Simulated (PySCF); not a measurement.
# C2H3BO2: core binding energies at several levels of theory

How much do the core binding energies of C2H3BO2 (`C#CB(O)O`) depend on the level of theory, and what does each level cost?

Programs: PySCF 2.14.0, with density-fitted response routines of our own. Each step states its level of theory. These are calculated values for one molecule in the gas phase, unless marked as measured. Atoms are numbered from 0 throughout.

## Step 1: The molecule as given

8 atoms, charge 0, multiplicity 1; geometry from: GFN2-xTB. The atoms were then displaced at random by about 0.01 Å, so the start is not that level's minimum.

Bonds of the start (Å): C0–C1 1.23, C1–B2 1.55, B2–O3 1.34, B2–O4 1.35, C0–H5 1.03, O3–H6 0.98, O4–H7 0.94.

## Step 2: Optimising the geometry at PBE0-D3(BJ)/def2-SVP

The job: settings as JSON, then the geometry in Å.

```
{"job": {"xc": "PBE0", "basis": "def2-SVP", "d3": "d3bj", "grid": 1, "shake": 0.01, "kind": "geom"}, "charge": 0, "multiplicity": 1}
C      2.295160     0.171720    -0.034910
C      1.072500     0.089360    -0.021810
B     -0.467680    -0.039600    -0.004750
O     -0.971670    -0.753990     1.005920
O     -1.153510     0.565880    -0.992790
H      3.318320     0.291430    -0.057940
H     -1.950020    -0.829930     1.018590
H     -2.087970     0.485990    -0.964770
```

Run with:

```bash
$ OMP_NUM_THREADS=1 python probes_run.py task.json out
```

The driver reads the jobs from task.json and runs them one after another.

What it wrote:

```text
step   0  E = -252.88017031  max force = 0.060768
step   1  E = -252.88248477  max force = 0.020777
step   2  E = -252.88316855  max force = 0.008254
step   3  E = -252.88358074  max force = 0.010989
step   4  E = -252.88382253  max force = 0.002625
step   5  E = -252.88388936  max force = 0.001190
step   6  E = -252.88389925  max force = 0.000603
step   7  E = -252.88390253  max force = 0.000339
optimisation converged
```

It took 17 s on 1 thread of Arm Neoverse V1, shared host; peak memory 0.35 GiB.

Step by step:

```csv
step,energy from step 0 (eV),largest force component (eV/Å)
0,0.0000,3.1248
1,-0.0630,1.0684
2,-0.0816,0.4244
3,-0.0928,0.5651
4,-0.0994,0.1350
5,-0.1012,0.0612
6,-0.1015,0.0310
7,-0.1016,0.0174
```

Distances of close pairs at the start and the end, largest changes first:

```csv
bond,before (Å),after (Å),change (Å)
C0–H5,1.030,1.075,+0.045
B2–O3,1.336,1.362,+0.025
O4–H7,0.938,0.962,+0.023
O3–H6,0.981,0.962,-0.020
B2–O4,1.347,1.361,+0.015
C0–C1,1.226,1.215,-0.010
C1–B2,1.546,1.541,-0.004
```

The next job starts from the end point, and lists it.

```csv
at the end point,value
point group (found at 0.08 Å tolerance),C2v
"rotational constants (GHz, main isotopes)","10.240, 3.674, 2.704"
dipole moment (D),2.65
```

## Step 3: Core-electron binding energies: SCAN, X2C

The job: settings as JSON, then the geometry in Å.

```
{"job": {"kind": "xps"}, "charge": 0, "multiplicity": 1}
C      2.284093     0.281482    -0.043173
C      1.078243     0.132581    -0.021032
B     -0.451040    -0.058859     0.004148
O     -0.980667    -0.782972     1.028277
O     -1.170719     0.507884    -1.002927
H      3.350814     0.415425    -0.064897
H     -1.936324    -0.886454     1.002978
H     -2.121391     0.371369    -0.954027
```

With the program's defaults for keys left out, this is: delta-SCF UKS SCAN, pcX-2 on the ionised atom, pcseg-1 elsewhere, spin-free X2C.

What it wrote:

```text
ground state, core basis on atom 0 (C), 116 functions
  cycle   1  E = -253.20012653  |g| = 8.87e-01
  cycle   2  E = -252.96545723  |g| = 1.39e+00
  cycle   3  E = -253.33746381  |g| = 2.63e-01
  cycle   4  E = -253.35410816  |g| = 1.04e-01
  cycle   5  E = -253.35661767  |g| = 2.79e-02
  cycle   6  E = -253.35682413  |g| = 4.41e-03
  cycle   7  E = -253.35682806  |g| = 1.50e-03
  cycle   8  E = -253.35683004  |g| = 3.65e-04
  E(ground) = -253.36784203 Eh
hole in C 1s of atom 0
  cycle   1  E = -242.11167362  |g| = 1.50e+00
  cycle   2  E = -241.13555416  |g| = 1.91e+00
  cycle   3  E = -242.37632483  |g| = 8.06e-01
  cycle   4  E = -242.61380544  |g| = 3.49e-01
  cycle   5  E = -242.67201563  |g| = 1.14e-01
  cycle   6  E = -242.67741363  |g| = 5.10e-02
  cycle   7  E = -242.67869583  |g| = 1.39e-02
  cycle   8  E = -242.67907367  |g| = 1.33e-02
  cycle   9  E = -242.67927286  |g| = 9.25e-03
  cycle  10  E = -242.67946906  |g| = 4.64e-03
  cycle  11  E = -242.67949626  |g| = 1.69e-03
  cycle  12  E = -242.67949943  |g| = 6.13e-04
  cycle  13  E = -242.67950006  |g| = 1.35e-04
  E(ion) = -242.68911617 Eh   <S^2> = 0.8639   hole on atom = 1.000   binding energy = 290.583 eV
ground state, core basis on atom 1 (C), 116 functions
  cycle   1  E = -253.35672947  |g| = 6.69e-02
  cycle   2  E = -253.35404921  |g| = 1.07e-01
  cycle   3  E = -253.35652700  |g| = 4.55e-02
  cycle   4  E = -253.35708337  |g| = 4.71e-03
  cycle   5  E = -253.35708948  |g| = 5.80e-04
  cycle   6  E = -253.35709010  |g| = 2.37e-04
  E(ground) = -253.36824904 Eh
hole in C 1s of atom 1
  cycle   1  E = -242.12855702  |g| = 1.50e+00
  cycle   2  E = -241.19715429  |g| = 1.92e+00
  cycle   3  E = -242.26804778  |g| = 9.51e-01
  cycle   4  E = -242.64786842  |g| = 2.64e-01
  cycle   5  E = -242.68479227  |g| = 7.99e-02
  cycle   6  E = -242.68753394  |g| = 4.02e-02
  cycle   7  E = -242.68844193  |g| = 1.33e-02
  cycle   8  E = -242.68882612  |g| = 8.62e-03
  cycle   9  E = -242.68906781  |g| = 5.64e-03
  cycle  10  E = -242.68913920  |g| = 3.13e-03
  cycle  11  E = -242.68914816  |g| = 3.03e-03
  cycle  12  E = -242.68915389  |g| = 6.42e-04
  cycle  13  E = -242.68915270  |g| = 2.22e-04
  E(ion) = -242.69837190 Eh   <S^2> = 0.8657   hole on atom = 1.000   binding energy = 290.342 eV
ground state, core basis on atom 2 (B), 116 functions
  cycle   1  E = -253.35131900  |g| = 5.93e-02
  cycle   2  E = -253.34974257  |g| = 8.75e-02
  cycle   3  E = -253.35120272  |g| = 4.34e-02
  cycle   4  E = -253.35167393  |g| = 1.45e-02
  cycle   5  E = -253.35171882  |g| = 3.11e-03
  cycle   6  E = -253.35172090  |g| = 3.20e-04
  E(ground) = -253.36325339 Eh
hole in B 1s of atom 2
  cycle   1  E = -245.68986826  |g| = 1.18e+00
  cycle   2  E = -244.31029763  |g| = 1.85e+00
  cycle   3  E = -245.82823608  |g| = 6.33e-01
  cycle   4  E = -245.96344085  |g| = 4.50e-01
  cycle   5  E = -246.06030352  |g| = 1.60e-01
  cycle   6  E = -246.07358753  |g| = 5.03e-02
  cycle   7  E = -246.07465538  |g| = 2.14e-02
  cycle   8  E = -246.07484150  |g| = 4.80e-03
  cycle   9  E = -246.07486465  |g| = 1.90e-03
  cycle  10  E = -246.07487241  |g| = 1.47e-03
  cycle  11  E = -246.07487615  |g| = 1.42e-03
  cycle  12  E = -246.07487864  |g| = 7.02e-04
  cycle  13  E = -246.07487978  |g| = 3.23e-04
  E(ion) = -246.08664927 Eh   <S^2> = 0.7782   hole on atom = 1.000   binding energy = 198.006 eV
ground state, core basis on atom 3 (O), 116 functions
  cycle   1  E = -253.38228319  |g| = 9.93e-02
  cycle   2  E = -253.38153177  |g| = 7.70e-02
  cycle   3  E = -253.38189434  |g| = 6.11e-02
  cycle   4  E = -253.38252188  |g| = 1.22e-02
  cycle   5  E = -253.38255748  |g| = 2.82e-03
  cycle   6  E = -253.38255949  |g| = 7.56e-04
  cycle   7  E = -253.38255828  |g| = 1.22e-04
  E(ground) = -253.39038798 Eh
hole in O 1s of atom 3
  cycle   1  E = -232.75370580  |g| = 2.22e+00
  cycle   2  E = -230.35875103  |g| = 2.60e+00
  cycle   3  E = -233.14002677  |g| = 8.59e-01
  cycle   4  E = -233.41856126  |g| = 5.04e-01
  cycle   5  E = -233.42871168  |g| = 4.68e-01
  cycle   6  E = -233.55294830  |g| = 8.30e-02
  cycle   7  E = -233.55535917  |g| = 4.30e-02
  cycle   8  E = -233.55606946  |g| = 1.02e-02
  cycle   9  E = -233.55612135  |g| = 2.80e-03
  cycle  10  E = -233.55612550  |g| = 7.84e-04
  cycle  11  E = -233.55612586  |g| = 2.16e-04
  E(ion) = -233.56511636 Eh   <S^2> = 0.7612   hole on atom = 1.000   binding energy = 539.473 eV
```

It took 15 s on 1 thread of Arm Neoverse V1, shared host; peak memory 0.37 GiB.

The holes in one table. −ε is the ground-state orbital energy:

```csv
hole,stands for,environment,ΔSCF (eV),−ε (eV),⟨S²⟩
C1s on C0,C0,terminal alkyne carbon,290.58 (doubtful),273.6,0.864
C1s on C1,C1,alkyne carbon,290.34 (doubtful),273.2,0.866
B1s on B2,B2,"boron bonded to C, 2 O",198.01,181.6,0.778
O1s on O3,"O3, O4","oxygen bonded to B, H",539.47,517.3,0.761
```

Each hole run stands for the others of its class of like atoms.

Doubtful: the ion did not converge, its hole moved, or its ⟨S²⟩ is well above 0.75.

## Step 4: X-ray photoelectron lines: B3LYP, X2C

Same as in step 3 but for these lines:

```diff
@@ -1,2 +1,2 @@
-{"job": {"kind": "xps"}, "charge": 0, "multiplicity": 1}
+{"job": {"kind": "xps", "xc": "B3LYP"}, "charge": 0, "multiplicity": 1}
 C      2.284093     0.281482    -0.043173
```

With the program's defaults for keys left out, this is: delta-SCF UKS B3LYP, pcX-2 on the ionised atom, pcseg-1 elsewhere, spin-free X2C.

What it wrote:

```text
ground state, core basis on atom 0 (C), 116 functions
  cycle   1  E = -253.33134849  |g| = 8.82e-01
  cycle   2  E = -253.16990070  |g| = 1.28e+00
  cycle   3  E = -253.47696839  |g| = 1.43e-01
  cycle   4  E = -253.48038760  |g| = 8.52e-02
  cycle   5  E = -253.48206534  |g| = 2.31e-02
  cycle   6  E = -253.48220161  |g| = 3.02e-03
  cycle   7  E = -253.48220276  |g| = 5.57e-04
  cycle   8  E = -253.48220381  |g| = 1.12e-04
  E(ground) = -253.48209713 Eh
hole in C 1s of atom 0
  cycle   1  E = -242.23936750  |g| = 1.51e+00
  cycle   2  E = -241.45307382  |g| = 1.87e+00
  cycle   3  E = -242.58825342  |g| = 6.86e-01
  cycle   4  E = -242.75741271  |g| = 2.73e-01
  cycle   5  E = -242.79529010  |g| = 5.24e-02
  cycle   6  E = -242.79638507  |g| = 2.45e-02
  cycle   7  E = -242.79667168  |g| = 5.26e-03
  cycle   8  E = -242.79675096  |g| = 2.98e-03
  cycle   9  E = -242.79679397  |g| = 1.15e-03
  cycle  10  E = -242.79679478  |g| = 8.04e-04
  cycle  11  E = -242.79679553  |g| = 2.81e-04
  E(ion) = -242.79665884 Eh   <S^2> = 0.7875   hole on atom = 1.000   binding energy = 290.766 eV
ground state, core basis on atom 1 (C), 116 functions
  cycle   1  E = -253.48224743  |g| = 4.45e-02
  cycle   2  E = -253.48187280  |g| = 4.30e-02
  cycle   3  E = -253.48203797  |g| = 3.42e-02
  cycle   4  E = -253.48233626  |g| = 3.04e-03
  cycle   5  E = -253.48233931  |g| = 2.16e-04
  E(ground) = -253.48223891 Eh
hole in C 1s of atom 1
  cycle   1  E = -242.25684514  |g| = 1.51e+00
  cycle   2  E = -241.42949697  |g| = 1.90e+00
  cycle   3  E = -242.54154502  |g| = 7.73e-01
  cycle   4  E = -242.77562342  |g| = 2.40e-01
  cycle   5  E = -242.80549929  |g| = 4.22e-02
  cycle   6  E = -242.80629368  |g| = 1.97e-02
  cycle   7  E = -242.80648960  |g| = 6.15e-03
  cycle   8  E = -242.80656294  |g| = 3.42e-03
  cycle   9  E = -242.80661451  |g| = 1.43e-03
  cycle  10  E = -242.80662063  |g| = 4.80e-04
  E(ion) = -242.80649262 Eh   <S^2> = 0.7872   hole on atom = 1.000   binding energy = 290.502 eV
ground state, core basis on atom 2 (B), 116 functions
  cycle   1  E = -253.47862188  |g| = 3.71e-02
  cycle   2  E = -253.47862120  |g| = 2.22e-02
  cycle   3  E = -253.47867181  |g| = 1.54e-02
  cycle   4  E = -253.47870998  |g| = 7.51e-03
  cycle   5  E = -253.47872428  |g| = 1.63e-03
  cycle   6  E = -253.47872527  |g| = 1.30e-04
  E(ground) = -253.47881125 Eh
hole in B 1s of atom 2
  cycle   1  E = -245.79873337  |g| = 1.18e+00
  cycle   2  E = -244.80456129  |g| = 1.69e+00
  cycle   3  E = -246.01650608  |g| = 5.43e-01
  cycle   4  E = -246.12347123  |g| = 3.52e-01
  cycle   5  E = -246.18132959  |g| = 1.17e-01
  cycle   6  E = -246.18819586  |g| = 2.61e-02
  cycle   7  E = -246.18848865  |g| = 1.20e-02
  cycle   8  E = -246.18854512  |g| = 1.57e-03
  cycle   9  E = -246.18854691  |g| = 5.16e-04
  cycle  10  E = -246.18854727  |g| = 1.96e-04
  E(ion) = -246.18861723 Eh   <S^2> = 0.7604   hole on atom = 1.000   binding energy = 198.376 eV
ground state, core basis on atom 3 (O), 116 functions
  cycle   1  E = -253.50693929  |g| = 6.77e-02
  cycle   2  E = -253.50672989  |g| = 4.15e-02
  cycle   3  E = -253.50672374  |g| = 4.06e-02
  cycle   4  E = -253.50702767  |g| = 8.45e-03
  cycle   5  E = -253.50704596  |g| = 1.20e-03
  cycle   6  E = -253.50704606  |g| = 1.95e-04
  E(ground) = -253.50701380 Eh
hole in O 1s of atom 3
  cycle   1  E = -232.89133016  |g| = 2.23e+00
  cycle   2  E = -232.34832158  |g| = 2.21e+00
  cycle   3  E = -233.56506885  |g| = 5.13e-01
  cycle   4  E = -233.56397240  |g| = 4.80e-01
  cycle   5  E = -233.67954113  |g| = 1.26e-01
  cycle   6  E = -233.68720422  |g| = 4.27e-02
  cycle   7  E = -233.68785839  |g| = 1.41e-02
  cycle   8  E = -233.68795006  |g| = 3.08e-03
  cycle   9  E = -233.68795576  |g| = 9.79e-04
  cycle  10  E = -233.68795662  |g| = 2.93e-04
  E(ion) = -233.68792217 Eh   <S^2> = 0.7564   hole on atom = 1.000   binding energy = 539.305 eV
```

It took 15 s on 1 thread of Arm Neoverse V1, shared host; peak memory 0.42 GiB.

The holes in one table. −ε is the ground-state orbital energy:

```csv
hole,stands for,environment,ΔSCF (eV),−ε (eV),⟨S²⟩
C1s on C0,C0,terminal alkyne carbon,290.77,277.0,0.788
C1s on C1,C1,alkyne carbon,290.50,276.5,0.787
B1s on B2,B2,"boron bonded to C, 2 O",198.38,185.3,0.760
O1s on O3,"O3, O4","oxygen bonded to B, H",539.30,521.6,0.756
```

Each hole run stands for the others of its class of like atoms.

## Step 5: Core holes by ΔSCF: PBE0, X2C

Same as in step 4 but for these lines:

```diff
@@ -1,2 +1,2 @@
-{"job": {"kind": "xps", "xc": "B3LYP"}, "charge": 0, "multiplicity": 1}
+{"job": {"kind": "xps", "xc": "PBE0"}, "charge": 0, "multiplicity": 1}
 C      2.284093     0.281482    -0.043173
```

Level: delta-SCF UKS PBE0, pcX-2 on the ionised atom, pcseg-1 elsewhere, spin-free X2C.

What it wrote:

```text
ground state, core basis on atom 0 (C), 116 functions
  cycle   1  E = -253.05108727  |g| = 8.05e-01
  cycle   2  E = -252.96055822  |g| = 1.07e+00
  cycle   3  E = -253.17371195  |g| = 1.23e-01
  cycle   4  E = -253.17625992  |g| = 7.22e-02
  cycle   5  E = -253.17748197  |g| = 1.77e-02
  cycle   6  E = -253.17756060  |g| = 2.48e-03
  cycle   7  E = -253.17756225  |g| = 4.41e-04
  E(ground) = -253.17753932 Eh
hole in C 1s of atom 0
  cycle   1  E = -241.95420457  |g| = 1.51e+00
  cycle   2  E = -241.31621106  |g| = 1.76e+00
  cycle   3  E = -242.32119868  |g| = 6.56e-01
  cycle   4  E = -242.48296672  |g| = 2.36e-01
  cycle   5  E = -242.51109790  |g| = 4.38e-02
  cycle   6  E = -242.51193677  |g| = 2.03e-02
  cycle   7  E = -242.51221172  |g| = 6.48e-03
  cycle   8  E = -242.51237149  |g| = 3.83e-03
  cycle   9  E = -242.51245675  |g| = 1.26e-03
  cycle  10  E = -242.51245824  |g| = 6.71e-04
  cycle  11  E = -242.51245871  |g| = 2.73e-04
  E(ion) = -242.51241015 Eh   <S^2> = 0.8087   hole on atom = 1.000   binding energy = 290.213 eV
ground state, core basis on atom 1 (C), 116 functions
  cycle   1  E = -253.17797520  |g| = 6.08e-02
  cycle   2  E = -253.17753143  |g| = 4.67e-02
  cycle   3  E = -253.17753921  |g| = 4.63e-02
  cycle   4  E = -253.17808569  |g| = 7.24e-04
  cycle   5  E = -253.17808640  |g| = 9.42e-05
  E(ground) = -253.17806338 Eh
hole in C 1s of atom 1
  cycle   1  E = -241.97106261  |g| = 1.51e+00
  cycle   2  E = -241.29441446  |g| = 1.79e+00
  cycle   3  E = -242.28866556  |g| = 7.24e-01
  cycle   4  E = -242.49785956  |g| = 2.10e-01
  cycle   5  E = -242.52083575  |g| = 3.35e-02
  cycle   6  E = -242.52144086  |g| = 1.61e-02
  cycle   7  E = -242.52164230  |g| = 7.13e-03
  cycle   8  E = -242.52178318  |g| = 4.45e-03
  cycle   9  E = -242.52189185  |g| = 1.50e-03
  cycle  10  E = -242.52189843  |g| = 5.13e-04
  cycle  11  E = -242.52189877  |g| = 3.10e-04
  E(ion) = -242.52185389 Eh   <S^2> = 0.8092   hole on atom = 1.000   binding energy = 289.970 eV
ground state, core basis on atom 2 (B), 116 functions
  cycle   1  E = -253.17421068  |g| = 4.94e-02
  cycle   2  E = -253.17421640  |g| = 2.29e-02
  cycle   3  E = -253.17423831  |g| = 2.01e-02
  cycle   4  E = -253.17431594  |g| = 8.44e-03
  cycle   5  E = -253.17433418  |g| = 1.07e-03
  cycle   6  E = -253.17433373  |g| = 1.16e-04
  E(ground) = -253.17443837 Eh
hole in B 1s of atom 2
  cycle   1  E = -245.52116256  |g| = 1.18e+00
  cycle   2  E = -244.74874740  |g| = 1.56e+00
  cycle   3  E = -245.75542243  |g| = 5.20e-01
  cycle   4  E = -245.85908443  |g| = 3.12e-01
  cycle   5  E = -245.90490559  |g| = 9.30e-02
  cycle   6  E = -245.90929293  |g| = 1.75e-02
  cycle   7  E = -245.90943833  |g| = 8.24e-03
  cycle   8  E = -245.90946759  |g| = 1.76e-03
  cycle   9  E = -245.90947190  |g| = 6.30e-04
  cycle  10  E = -245.90947231  |g| = 2.18e-04
  E(ion) = -245.90956223 Eh   <S^2> = 0.7661   hole on atom = 1.000   binding energy = 197.687 eV
ground state, core basis on atom 3 (O), 116 functions
  cycle   1  E = -253.20287510  |g| = 9.08e-02
  cycle   2  E = -253.20273421  |g| = 3.65e-02
  cycle   3  E = -253.20259864  |g| = 4.50e-02
  cycle   4  E = -253.20296649  |g| = 5.66e-03
  cycle   5  E = -253.20297394  |g| = 8.14e-04
  cycle   6  E = -253.20297358  |g| = 1.56e-04
  E(ground) = -253.20300611 Eh
hole in O 1s of atom 3
  cycle   1  E = -232.60341478  |g| = 2.23e+00
  cycle   2  E = -232.42384944  |g| = 1.99e+00
  cycle   3  E = -233.33408452  |g| = 4.12e-01
  cycle   4  E = -233.32338086  |g| = 3.97e-01
  cycle   5  E = -233.40071859  |g| = 6.45e-02
  cycle   6  E = -233.40249438  |g| = 2.50e-02
  cycle   7  E = -233.40273394  |g| = 5.18e-03
  cycle   8  E = -233.40274834  |g| = 1.35e-03
  cycle   9  E = -233.40274980  |g| = 3.95e-04
  E(ion) = -233.40275819 Eh   <S^2> = 0.7575   hole on atom = 1.000   binding energy = 538.792 eV
```

Run time: 14 s. Hardware: 1 thread of Arm Neoverse V1, shared host; peak memory 0.43 GiB.

The holes in one table. −ε is the ground-state orbital energy:

```csv
hole,stands for,environment,ΔSCF (eV),−ε (eV),⟨S²⟩
C1s on C0,C0,terminal alkyne carbon,290.21,278.4,0.809
C1s on C1,C1,alkyne carbon,289.97,278.0,0.809
B1s on B2,B2,"boron bonded to C, 2 O",197.69,186.2,0.766
O1s on O3,"O3, O4","oxygen bonded to B, H",538.79,523.7,0.758
```

Each hole run stands for the others of its class of like atoms.

(Part 1 of 3 ends here.)
